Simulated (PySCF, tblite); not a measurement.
# C₄H₆NSeSi radical: geometry, infrared bands and EPR parameters

What infrared bands and EPR parameters should C₄H₆NSeSi radical (`[SiH3][CH]c1cc[se]n1`) show?

Programs: tblite 0.8.0 and PySCF 2.14.0, with density-fitted response routines of our own. Each step states its level of theory. These are calculated values for one molecule in the gas phase, unless marked as measured. Atoms count from 0, in the outputs and in this text.

## 1. The starting structure

13 atoms, charge 0, multiplicity 2; geometry from: force field or distance geometry start.

Bonds of the start (Å): Si0–C1 1.85, C1–C2 1.52, C2–C3 1.34, C3–C4 1.34, C4–Se5 1.93, Se5–N6 1.97, N6–C2 1.33, Si0–H7 1.49, Si0–H8 1.49, Si0–H9 1.48, C1–H10 1.11, C3–H11 1.12, C4–H12 1.08.

## 2. Optimising the geometry with GFN2-xTB

The job: settings as JSON, then the geometry in Å.

```
{"job": {"kind": "relax", "xc": "GFN2-xTB", "basis": "xTB"}, "charge": 0, "multiplicity": 2}
Si    -2.202200     0.339800     0.166100
C     -0.849900    -0.704100     0.867000
C      0.434000    -0.547300     0.065900
C      1.359500     0.383700     0.351800
C      2.451100     0.427300    -0.432300
Se     2.378400    -0.877300    -1.855900
N      0.660000    -1.314500    -0.995600
H     -1.561600     1.329900    -0.738900
H     -2.869800     1.030600     1.307400
H     -3.230700    -0.455200    -0.539400
H     -1.114400    -1.784600     0.895900
H      1.250100     1.068000     1.226900
H      3.291000     1.104000    -0.336700
```

On the command line:

```
$ OMP_NUM_THREADS=1 python probes_run.py task.json out
```

This one command runs all jobs of the session in turn.

The log of the run:

```text
step      E/eV     max force
  0    -525.70491    4.433
  1    -526.16918    2.507
  2    -526.35604    1.582
  3    -526.49687    1.040
  4    -526.52821    0.570
  5    -526.54728    0.400
  6    -526.56257    0.310
  7    -526.57305    0.264
  8    -526.58217    0.239
  9    -526.58927    0.207
 10    -526.59681    0.247
 11    -526.60577    0.259
 12    -526.61716    0.292
 13    -526.63237    0.348
 14    -526.65418    0.362
 15    -526.68350    0.555
 16    -526.71829    0.621
 17    -526.75572    0.439
 18    -526.78810    0.497
 19    -526.82255    0.630
 20    -526.86263    0.748
 21    -526.89574    0.894
 22    -526.93615    0.583
 23    -526.97332    0.376
 24    -527.01076    0.418
 25    -527.04754    0.373
 26    -527.07285    0.362
 27    -527.09018    0.313
 28    -527.10789    0.420
 29    -527.12303    0.630
 30    -527.13510    0.391
 31    -527.14452    0.371
 32    -527.15209    0.214
 33    -527.15642    0.166
 34    -527.16016    0.138
 35    -527.16288    0.153
 36    -527.16643    0.164
 37    -527.16992    0.185
 38    -527.17255    0.137
 39    -527.17378    0.084
 40    -527.17457    0.117
 41    -527.17564    0.148
 42    -527.17708    0.141
 43    -527.17862    0.106
 44    -527.17971    0.092
 45    -527.18028    0.055
 46    -527.18063    0.062
 47    -527.18099    0.050
 48    -527.18142    0.054
 49    -527.18187    0.059
 50    -527.18220    0.038
 51    -527.18237    0.031
 52    -527.18247    0.026
 53    -527.18257    0.025
 54    -527.18266    0.025
 55    -527.18276    0.028
 56    -527.18286    0.034
 57    -527.18299    0.039
 58    -527.18315    0.049
 59    -527.18330    0.041
 60    -527.18340    0.021
 61    -527.18346    0.018
 62    -527.18350    0.019
 63    -527.18355    0.023
 64    -527.18361    0.022
 65    -527.18369    0.029
 66    -527.18381    0.038
 67    -527.18399    0.044
 68    -527.18420    0.045
 69    -527.18440    0.035
 70    -527.18455    0.028
 71    -527.18465    0.031
 72    -527.18474    0.032
 73    -527.18484    0.030
 74    -527.18495    0.031
 75    -527.18510    0.027
 76    -527.18524    0.031
 77    -527.18535    0.026
 78    -527.18542    0.021
 79    -527.18550    0.032
 80    -527.18565    0.054
 81    -527.18599    0.080
 82    -527.18658    0.097
 83    -527.18727    0.078
 84    -527.18782    0.054
 85    -527.18819    0.061
 86    -527.18844    0.083
 87    -527.18895    0.072
 88    -527.18996    0.104
 89    -527.19087    0.054
 90    -527.19229    0.050
 91    -527.19334    0.040
 92    -527.19348    0.054
 93    -527.19370    0.038
 94    -527.19387    0.036
 95    -527.19427    0.030
 96    -527.19437    0.034
 97    -527.19451    0.029
 98    -527.19465    0.033
 99    -527.19473    0.032
100    -527.19480    0.023
101    -527.19484    0.015
102    -527.19487    0.015
103    -527.19489    0.012
104    -527.19490    0.012
105    -527.19491    0.013
106    -527.19492    0.007
```

Along the way: (not every step is listed)

| step | energy from step 0 (eV) | largest force (eV/Å) |
| --- | --- | --- |
| 0 | 0.0000 | 4.4333 |
| 1 | -0.4643 | 2.5072 |
| 2 | -0.6511 | 1.5817 |
| 3 | -0.7920 | 1.0397 |
| 4 | -0.8233 | 0.5704 |
| 5 | -0.8424 | 0.4001 |
| 6 | -0.8577 | 0.3096 |
| 7 | -0.8681 | 0.2645 |
| 8 | -0.8773 | 0.2390 |
| 17 | -1.0508 | 0.4393 |
| 26 | -1.3679 | 0.3619 |
| 35 | -1.4580 | 0.1527 |
| 44 | -1.4748 | 0.0922 |
| 53 | -1.4777 | 0.0249 |
| 62 | -1.4786 | 0.0192 |
| 71 | -1.4797 | 0.0307 |
| 80 | -1.4807 | 0.0538 |
| 89 | -1.4860 | 0.0545 |
| 98 | -1.4897 | 0.0327 |
| 101 | -1.4899 | 0.0154 |
| 102 | -1.4900 | 0.0145 |
| 103 | -1.4900 | 0.0122 |
| 104 | -1.4900 | 0.0119 |
| 105 | -1.4900 | 0.0127 |
| 106 | -1.4900 | 0.0071 |

Close pairs (by a distance rule), those that changed most:

| bond | before (Å) | after (Å) | change (Å) |
| --- | --- | --- | --- |
| Se5–N6 | 1.971 | 1.752 | -0.218 |
| C1–C2 | 1.521 | 1.383 | -0.139 |
| C2–C3 | 1.344 | 1.447 | +0.103 |
| C4–Se5 | 1.932 | 1.871 | -0.062 |
| C3–H11 | 1.116 | 1.076 | -0.041 |
| C1–H10 | 1.113 | 1.081 | -0.032 |
| Si0–H8 | 1.492 | 1.469 | -0.023 |
| Si0–C1 | 1.847 | 1.864 | +0.018 |

The next job starts from the end point, and lists it.

## 3. Vibrational analysis with GFN2-xTB

The job: settings as JSON, then the geometry in Å.

```
{"job": {"kind": "ir", "xc": "GFN2-xTB", "basis": "xTB"}, "charge": 0, "multiplicity": 2}
Si    -2.157933     0.463560     0.386147
C     -0.949796    -0.869613    -0.102463
C      0.417122    -0.708627    -0.232666
C      1.120663     0.535159    -0.007433
C      2.449925     0.435505    -0.198522
Se     2.880990    -1.316432    -0.692976
N      1.186722    -1.752799    -0.591592
H     -2.120849     1.572427    -0.576315
H     -1.823309     1.001462     1.711382
H     -3.494636    -0.126954     0.411545
H     -1.313085    -1.866865    -0.308031
H      0.603137     1.432200     0.282999
H      3.196660     1.201463    -0.099802
```

The log of the run:

```text
mode    cm-1     km/mol
  1      79.3      0.12
  2      84.4      0.08
  3     137.4      0.37
  4     221.3      6.24
  5     290.4      5.16
  6     361.5      4.55
  7     447.4     12.55
  8     520.0     35.15
  9     528.6     54.07
 10     586.8      0.21
 11     605.6     56.96
 12     695.9      7.19
 13     697.8     31.29
 14     747.5     43.61
 15     760.1     16.05
 16     784.1    180.69
 17     792.9    464.16
 18     805.1    155.52
 19     829.8    166.63
 20     832.7      7.54
 21     956.0      7.36
 22    1044.7      0.57
 23    1172.5     25.00
 24    1204.6     22.43
 25    1327.4     16.77
 26    1435.2     19.48
 27    1503.1     11.27
 28    2203.2    390.03
 29    2219.1    167.42
 30    2279.8    338.70
 31    3068.4     12.17
 32    3115.9      4.45
 33    3128.3     15.83
```

The strongest bands and the atoms that carry them (share of the mass-weighted mode):

| cm⁻¹ | km/mol | atoms |
| --- | --- | --- |
| 606 | 57.0 | C4 30 %, H9 13 %, N6 12 %, C1 11 % |
| 784 | 180.7 | H9 55 %, H8 19 %, H7 18 % |
| 793 | 464.2 | H7 30 %, H8 30 %, H9 27 % |
| 805 | 155.5 | H7 44 %, H8 44 % |
| 830 | 166.6 | C1 27 %, N6 17 %, C3 16 %, Si0 15 % |
| 2203 | 390.0 | H8 50 %, H7 46 % |
| 2219 | 167.4 | H7 51 %, H8 47 % |
| 2280 | 338.7 | H9 97 % |

## 4. g tensor and hyperfine couplings: B3LYP/def2-TZVP-core+pcH-1

Settings changed since step 3:

```diff
@@ -1,2 +1,2 @@
-{"job": {"kind": "ir", "xc": "GFN2-xTB", "basis": "xTB"}, "charge": 0, "multiplicity": 2}
+{"job": {"kind": "epr", "basis": "pcH-1"}, "charge": 0, "multiplicity": 2}
 Si    -2.157933     0.463560     0.386147
```

With the program's defaults for keys left out, this is: UKS B3LYP, def2-TZVP-core on Se, pcH-1 on C H N Si, non-relativistic, mean-field spin-orbit, GIAO.

The log of the run:

```text
UKS, coarse grid
  cycle   1  E = -2901.72483079  |g| = 1.52e+00
  cycle   2  E = -2901.48957428  |g| = 1.02e+00
  cycle   3  E = -2901.46545981  |g| = 8.56e-01
  cycle   4  E = -2901.81798173  |g| = 2.18e-01
  cycle   5  E = -2901.83865133  |g| = 8.26e-02
  cycle   6  E = -2901.84119190  |g| = 4.39e-02
  cycle   7  E = -2901.84227820  |g| = 1.44e-02
  cycle   8  E = -2901.84238882  |g| = 5.01e-03
  cycle   9  E = -2901.84241326  |g| = 2.65e-03
  cycle  10  E = -2901.84242085  |g| = 9.20e-04
UKS, final grid
  cycle   1  E = -2901.84238285  |g| = 8.75e-04
  cycle   2  E = -2901.84238277  |g| = 1.19e-03
  cycle   3  E = -2901.84238346  |g| = 1.95e-04
  cycle   4  E = -2901.84238351  |g| = 1.91e-04
  cycle   5  E = -2901.84238357  |g| = 6.58e-05
  cycle   6  E = -2901.84238357  |g| = 3.89e-05
  cycle   7  E = -2901.84238357  |g| = 1.30e-05
E = -2901.84238357 Eh   <S^2> = 0.7728 (exact 0.7500)
g shifts (ppm)      1          2          3
  rmc          -178       -178       -178
  gc            -19         40         36
  oz_so        -193       4941      13588
  total        -391       4805      13448
hyperfine (MHz)  atom isotope    a_iso     a_fc   dipolar eigenvalues
    0  29Si      34.08      34.14     -1.68     -0.38      2.05
    1   13C      54.92      55.40    -54.26    -52.60    106.85
    2   13C     -39.09     -39.17    -21.86      8.41     13.45
    3   13C       9.69       9.66     -6.81     -5.70     12.51
    4   13C     -13.26     -13.22    -12.90      5.85      7.05
    5  77Se     -19.33     -10.14    -83.47    -63.28    146.75
    6   14N      14.43      13.61    -16.22    -15.43     31.66
    7    1H      44.70      44.70     -2.35     -1.44      3.79
    8    1H      44.24      44.25     -2.35     -1.45      3.79
    9    1H      -1.25      -1.25     -2.49     -2.00      4.49
   10    1H     -41.65     -41.55    -23.52     -1.45     24.97
   11    1H      -5.81      -5.84     -1.85     -1.79      3.64
   12    1H       4.72       4.74     -1.33     -1.24      2.57
```

It took 2.9 min on 1 thread of Intel Xeon at 2.60GHz, shared host; peak memory 1.3 GiB.

Principal g values 2.00193, 2.00712, 2.01577; g(iso) = 2.00827, against 2.00232 for a free electron.

Mean a(iso) over the nuclei that a row names, and the largest dipolar term of the row (other rows stand at the frozen geometry):

| nuclei | isotope | a(iso) (MHz) | a(iso) (G, at g = 2.0023) | largest dipolar term (MHz) |
| --- | --- | --- | --- | --- |
| C1 | 13C | 54.9 | 19.6 | 106.9 |
| H10 | 1H | -41.6 | -14.9 | 25.0 |
| C2 | 13C | -39.1 | -13.9 | -21.9 |
| Si0 | 29Si | 34.1 | 12.2 | 2.1 |
| H7, H8, H9 | 1H | 29.2 | 10.4 | 4.5 |
| Se5 | 77Se | -19.3 | -6.9 | 146.8 |
| N6 | 14N | 14.4 | 5.2 | 31.7 |
| C4 | 13C | -13.3 | -4.7 | -12.9 |
| C3 | 13C | 9.7 | 3.5 | 12.5 |
| H11 | 1H | -5.8 | -2.1 | 3.6 |
| H12 | 1H | 4.7 | 1.7 | 2.6 |

Mulliken spin populations:

Si0 -0.03; C1 0.73; C2 -0.19; C3 0.09; C4 -0.09; Se5 0.15; N6 0.32; H7 0.02; H8 0.02; H9 0.00; H10 -0.03; H11 0.00; H12 0.00

In first order the couplings over 0.8 MHz of 1H, 14N give 96 distinct lines over 60.2 G, if the averaged nuclei exchange fast; the same motion can average rows kept apart here too.

Orbitals, density, ELF and potential are computed afterwards from the orbital file.

ELF in a plane through or near 11 of the atoms.

Ten even steps from '0' (0.00) to '9' (1.00):
```
0000000000000000000000000000
0000000000000000000000000000
0000000000231000000000000000
0000000002676104761000000000
0000343105898218996000000000
0003787436788139996000100000
0015872237336149983005861000
0015846517687473362159996000
0002542322153582595499999200
0000135773178456960189999200
0000015735638603617729997100
0000026593762600206515752000
0000299975569950134321000000
0000499982179980023310000000
0000299970059960001100000000
0000026400004600000000000000
0000000000000000000000000000
0000000000000000000000000000
0000000000000000000000000000
0000000000000000000000000000
```
The map spans 12.2 Å across and 9.2 Å up, centred on the molecule. Atoms in the plane (x, y in Å): Si0 (2.2, -0.3), C1 (0.9, 1.0), C2 (-0.5, 0.7), C3 (-1.1, -0.6), C4 (-2.4, -0.6), Se5 (-3.0, 1.1), N6 (-1.4, 1.7), H9 (3.5, 0.4), H10 (1.1, 2.0), H11 (-0.5, -1.5), H12 (-3.1, -1.5).

On the surface of density 0.002 e/bohr³ the electrostatic potential runs from -1.54 V near N6 to 1.42 V near H12.

The spin density lies nearest to C1 38 %; N6 21 %; Se5 13 %; C2 7 % (beta excess).

## 5. What came out

| quantity | value |
| --- | --- |
| strongest single infrared mode (GFN2-xTB) | 793 cm⁻¹, 464 km/mol |
| zero-point energy (GFN2-xTB) | 50.7 kcal/mol |
| g(iso) (B3LYP) | 2.00827 |
| ⟨S²⟩ | 0.773 (exact 0.75) |
| largest a(iso) (averaged by class) | 13C on C1, 54.9 MHz |
| potential on the surface of density 0.002 e/bohr³, 1st and 99th percentile | -1.54 V and 1.42 V |

What this shows: The optimisation took 106 steps and gained 1.490 eV; among the close pairs (by a distance rule), Se5–N6 changed most, from 1.971 to 1.752 Å. No mode is imaginary among the 33: a minimum at this level. The strongest single mode, at 793 cm⁻¹, has its largest shares on H7, H8 and H9 (the list is cut at 3 atoms). GFN2-xTB is a fitted tight-binding method: band positions and strengths are rough. Its intensities can rank the bands wrongly. The largest share of the spin, 0.73 e, sits on C1. The isotropic g lies 6.0 ppt above the free-electron value. The hyperfine terms hold no scalar relativity, which the heavier nuclei need. These values are for one conformer; the search (at its own cheap level) found 2 more, at 0.27, 0.33 kcal/mol, and measured spectra average over such forms.
